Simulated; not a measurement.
# SnAu5: how settings move the results

The task, for SnAu5: test the occupation rule and width.

Program: an electronic-structure code. Level of theory: DFT PBE, scalar-relativistic, plane waves, PAW. These are calculated values, not measurements.

1 further run of the same task is left out (set aside as unsound or not needed).

## (1) The starting structure

The structure is trigonal, space group R32 (No. 155). Conventional cell: a = 5.092 Å, b = 5.092 Å, c = 14.333 Å, α = 90.00°, β = 90.00°, γ = 120.00°. Around Sn (site symmetry 32) lie 12 Au at 2.94 Å. Au (site symmetry 3) is surrounded by 9 Au at 2.91 to 2.94 Å and 3 Sn at 2.94 Å. Au (site symmetry 2) has 10 Au at 2.88 to 2.97 Å and 2 Sn at 2.94 Å as nearest neighbours.

Coordinates:

```cif
data_structure
_symmetry_space_group_name_H-M 'P 1'
_symmetry_Int_Tables_number 1
_cell_length_a 5.6097
_cell_length_b 5.6097
_cell_length_c 5.6097
_cell_angle_alpha 53.983
_cell_angle_beta 53.983
_cell_angle_gamma 53.983
_cell_volume 107.28
loop_
_atom_site_label
_atom_site_type_symbol
_atom_site_fract_x
_atom_site_fract_y
_atom_site_fract_z
_atom_site_occupancy
Sn1 Sn 0.00000 0.00000 0.00000 1
Au1 Au 0.66930 0.66930 0.66930 1
Au2 Au 0.33070 0.33070 0.33070 1
Au3 Au 0.50000 0.17365 0.82635 1
Au4 Au 0.82635 0.50000 0.17365 1
Au5 Au 0.17365 0.82635 0.50000 1
```

Source of the structure: the Crystallography Open Database. It is taken as it stands there.

## (2) The base input

input.yaml reads:

```yaml
crystal:
  lattice:
    - [2.5459997064, 1.4699336158, 4.77767]
    - [-2.5459997064, 1.4699336158, 4.77767]
    - [0.0, -2.9398672317, 4.77767]
  atoms:
    - { symbol: Sn, position: [0.0, 0.0, 0.0] }
    - { symbol: Au, position: [0.6693, 0.6693, 0.6693] }
    - { symbol: Au, position: [0.3307, 0.3307, 0.3307] }
    - { symbol: Au, position: [0.5, 0.17365, 0.82635] }
    - { symbol: Au, position: [0.82635, 0.5, 0.17365] }
    - { symbol: Au, position: [0.17365, 0.82635, 0.5] }
basis:
  ecutwfc: 420
kpoints:
  mp_grid: { grid: [12, 12, 12] }
hamiltonian:
  xc: pbe
scf:
  occupations: { method: gaussian, width: 0.1 }
output:
  forces: true
  stress: true
  eigenvalues: true
  populations: true
```

It was run beforehand and gave: -11961.8283 eV/atom at zero smearing, pressure 7.74 GPa, largest force 0.106 eV/Å, no gap on the mesh, in 6 SCF cycles and 2.2 min.

## (3) Occupation rule and width set to Gaussian 0.05 eV

input.yaml reads:

```yaml
crystal:
  lattice:
    - [2.5459997064, 1.4699336158, 4.77767]
    - [-2.5459997064, 1.4699336158, 4.77767]
    - [0.0, -2.9398672317, 4.77767]
  atoms:
    - { symbol: Sn, position: [0.0, 0.0, 0.0] }
    - { symbol: Au, position: [0.6693, 0.6693, 0.6693] }
    - { symbol: Au, position: [0.3307, 0.3307, 0.3307] }
    - { symbol: Au, position: [0.5, 0.17365, 0.82635] }
    - { symbol: Au, position: [0.82635, 0.5, 0.17365] }
    - { symbol: Au, position: [0.17365, 0.82635, 0.5] }
basis:
  ecutwfc: 420
kpoints:
  mp_grid: { grid: [12, 12, 12] }
hamiltonian:
  xc: pbe
scf:
  occupations: { method: gaussian, width: 0.05 }
output:
  forces: true
  stress: true
  eigenvalues: true
```

On the command line:

```bash
dft run input.yaml --threads 1 --pin off --max-ram 2560MiB --backend cpu --events-out ev --progress --plain --runs-dir out
```

## (4) Occupation rule and width set to Fermi–Dirac 0.01 eV

Edit input.yaml of step 3 so:

```diff
@@ -19,3 +19,3 @@
 scf:
-  occupations: { method: gaussian, width: 0.05 }
+  occupations: { method: fermi_dirac, width: 0.01 }
 output:
```

## (5) Occupation rule and width set to Fermi–Dirac 0.05 eV

Edit input.yaml of step 4 so:

```diff
@@ -19,3 +19,3 @@
 scf:
-  occupations: { method: fermi_dirac, width: 0.01 }
+  occupations: { method: fermi_dirac, width: 0.05 }
 output:
@@ -24 +24,5 @@
   eigenvalues: true
+  write_density: true
+  write_potential: true
+  elf: true
+  volumetric_format: npy
```

## (6) Occupation rule and width set to Fermi–Dirac 0.1 eV

Edit input.yaml of step 5 so:

```diff
@@ -19,3 +19,3 @@
 scf:
-  occupations: { method: fermi_dirac, width: 0.05 }
+  occupations: { method: fermi_dirac, width: 0.1 }
 output:
@@ -24,5 +24 @@
   eigenvalues: true
-  write_density: true
-  write_potential: true
-  elf: true
-  volumetric_format: npy
```

## (7) Occupation rule and width: Fermi–Dirac 0.2 eV

Edit input.yaml of step 6 so:

```diff
@@ -19,3 +19,3 @@
 scf:
-  occupations: { method: fermi_dirac, width: 0.1 }
+  occupations: { method: fermi_dirac, width: 0.2 }
 output:
```

## (8) Occupation rule and width: Fermi–Dirac 0.3 eV

Edit input.yaml of step 7 so:

```diff
@@ -19,3 +19,3 @@
 scf:
-  occupations: { method: fermi_dirac, width: 0.2 }
+  occupations: { method: fermi_dirac, width: 0.3 }
 output:
```

## (9) Occupation rule and width set to Methfessel–Paxton 0.05 eV

Edit input.yaml of step 8 so:

```diff
@@ -19,3 +19,3 @@
 scf:
-  occupations: { method: fermi_dirac, width: 0.3 }
+  occupations: { method: methfessel_paxton, width: 0.05 }
 output:
```

## (10) Occupation rule and width set to Methfessel–Paxton 0.2 eV

Edit input.yaml of step 9 so:

```diff
@@ -19,3 +19,3 @@
 scf:
-  occupations: { method: methfessel_paxton, width: 0.05 }
+  occupations: { method: methfessel_paxton, width: 0.2 }
 output:
```

## (11) Occupation rule and width: Methfessel–Paxton 0.3 eV

Edit input.yaml of step 10 so:

```diff
@@ -19,3 +19,3 @@
 scf:
-  occupations: { method: methfessel_paxton, width: 0.2 }
+  occupations: { method: methfessel_paxton, width: 0.3 }
 output:
```

## (12) Occupation rule and width: cold 0.05 eV

Edit input.yaml of step 11 so:

```diff
@@ -19,3 +19,3 @@
 scf:
-  occupations: { method: methfessel_paxton, width: 0.3 }
+  occupations: { method: cold, width: 0.05 }
 output:
```

## (13) Occupation rule and width set to cold 0.5 eV

Edit input.yaml of step 12 so:

```diff
@@ -19,3 +19,3 @@
 scf:
-  occupations: { method: cold, width: 0.05 }
+  occupations: { method: cold, width: 0.5 }
 output:
```

## (14) Occupation rule and width: tetrahedron

Edit input.yaml of step 13 so:

```diff
@@ -19,3 +19,3 @@
 scf:
-  occupations: { method: cold, width: 0.5 }
+  occupations: { method: tetrahedron }
 output:
```

(Steps that only read results are left out.)

**Question.** What does this series show? Wanted: largest energy shift, occupation rule and width.

**Answer**, as computed:

```
                                       quantity                             value
largest energy shift, occupation rule and width  1.34 meV/atom at Fermi–Dirac 0.3
```

In words: Smearing shifts the free energy by as much as 43.0 meV/atom (Fermi–Dirac 0.3); extrapolating to zero width leaves 1.34 at most. For the widths that shift F most, the extrapolation takes out most of the shift. In a metal, forces and stress under tetrahedra need not match the slope of their energy. The runs treat Au without spin-orbit coupling.

Timing: 13 of the runs behind this (PBE single point; inputs of 6 atoms) took 86 s to 2.7 min of wall time each (median 95 s), on one thread of Arm Neoverse V1 or Intel Xeon at 2.7 GHz. The hosts were shared, and the program was a development build.
